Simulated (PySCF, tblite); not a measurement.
**C₅H₈GeO₂Se: geometry, infrared bands and NMR shifts**

Wanted: the infrared bands and NMR shifts of C₅H₈GeO₂Se (`O=[CH][GeH2][C@H]1C=COC[Se]1`), by calculation.

Computed with tblite 0.8.0 and PySCF 2.14.0, with density-fitted response routines of our own, on a single molecule in the gas phase. Atoms count from 0, in the outputs and in this text.

**1. The starting structure**

17 atoms, charge 0, multiplicity 1; geometry from: force field or distance geometry start.

Bonds of the start (Å): O0–C1 1.23, C1–Ge2 1.94, Ge2–C3 1.90, C3–C4 1.49, C4–C5 1.31, C5–O6 1.38, O6–C7 1.40, C7–Se8 1.96, Se8–C3 1.97, C1–H9 1.06, Ge2–H10 1.58, Ge2–H11 1.53, C3–H12 1.11, C4–H13 1.07, C5–H14 1.11, C7–H15 1.09, C7–H16 1.12.

**2. Geometry optimisation with GFN2-xTB**

Job settings and geometry (Å):

```
{"job": {"kind": "relax", "xc": "GFN2-xTB", "basis": "xTB"}, "charge": 0, "multiplicity": 1}
O     -3.008200    -0.050000     1.272800
C     -3.167000     0.163300     0.067100
Ge    -1.776700    -0.577700    -1.069600
C     -0.126200     0.148900    -0.472100
C      0.177800    -0.059500     0.974600
C      1.312500     0.235600     1.554700
O      2.322600     0.778900     0.783200
C      2.907500     0.143200    -0.323800
Se     1.446800    -0.614200    -1.381100
H     -3.988700     0.702600    -0.330000
H     -2.058800     0.048700    -2.489900
H     -1.837800    -2.109900    -1.109100
H     -0.057000     1.240300    -0.656500
H     -0.589400    -0.486700     1.580900
H      1.418300     0.049300     2.639800
H      3.693600    -0.565800    -0.085400
H      3.323600     0.965100    -0.965700
```

The run is started by

```sh
$ OMP_NUM_THREADS=1 python probes_run.py task.json out
```

This one command runs all jobs of the session in turn.

**Question.** This job is followed by: GFN2-xTB harmonic vibrations, gas phase; GIAO PBE0/pcSseg-1 NMR shielding, non-relativistic, gas phase. Predict these results of the whole session: strongest single infrared mode (GFN2-xTB); zero-point energy (GFN2-xTB); 13C shifts against TMS (PBE0/pcSseg-1); 1H shifts against TMS (PBE0/pcSseg-1); 17O shifts against H2O (PBE0/pcSseg-1); 73Ge shifts against GeMe4 (PBE0/pcSseg-1); 77Se shifts against Me2Se (PBE0/pcSseg-1); surface potential, least and greatest.

The runs gave:

```
                                 quantity                                                value
strongest single infrared mode (GFN2-xTB)                                2004 cm⁻¹, 412 km/mol
             zero-point energy (GFN2-xTB)                                        69.7 kcal/mol
   13C shifts against TMS (PBE0/pcSseg-1)                  235.3, 152.1, 111.1, 72.5, 28.8 ppm
    1H shifts against TMS (PBE0/pcSseg-1)  12.36, 6.64, 5.58, 5.38, 5.20, 4.61, 3.72, 3.50 ppm
   17O shifts against H2O (PBE0/pcSseg-1)                                     923.5, 131.0 ppm
73Ge shifts against GeMe4 (PBE0/pcSseg-1)                                             -162 ppm
77Se shifts against Me2Se (PBE0/pcSseg-1)                                              159 ppm
    surface potential, least and greatest                                   -1.36 V and 1.43 V
```

In words: The optimisation took 253 steps and gained 1.014 eV; among the close pairs (by a distance rule), Ge2–C3 changed most, from 1.900 to 2.019 Å. No mode is imaginary among the 45: a minimum at this level. The strongest single mode, at 2004 cm⁻¹, moves mainly H11 and H10. GFN2-xTB is a fitted tight-binding method: band positions and strengths are rough. Its intensities can rank the bands wrongly. At PBE0/pcSseg-1: The widest tensor belongs to O0: span 1990 ppm, with a paramagnetic part of -987 ppm. At PBE0/pcSseg-1, counted by nearest atom on the grid, the HOMO lies on Se8 52 %; O0 9 %, the LUMO on C1 39 %; O0 30 %. Spin-orbit coupling is left out, which matters for shieldings and couplings at and beside the heavy atoms.

Wall times with 17 atoms in the input: PBE0/pcSseg-1 NMR shielding in PySCF, 92 s, on one thread of Arm Neoverse V2. The hosts were shared, so the times are rough.
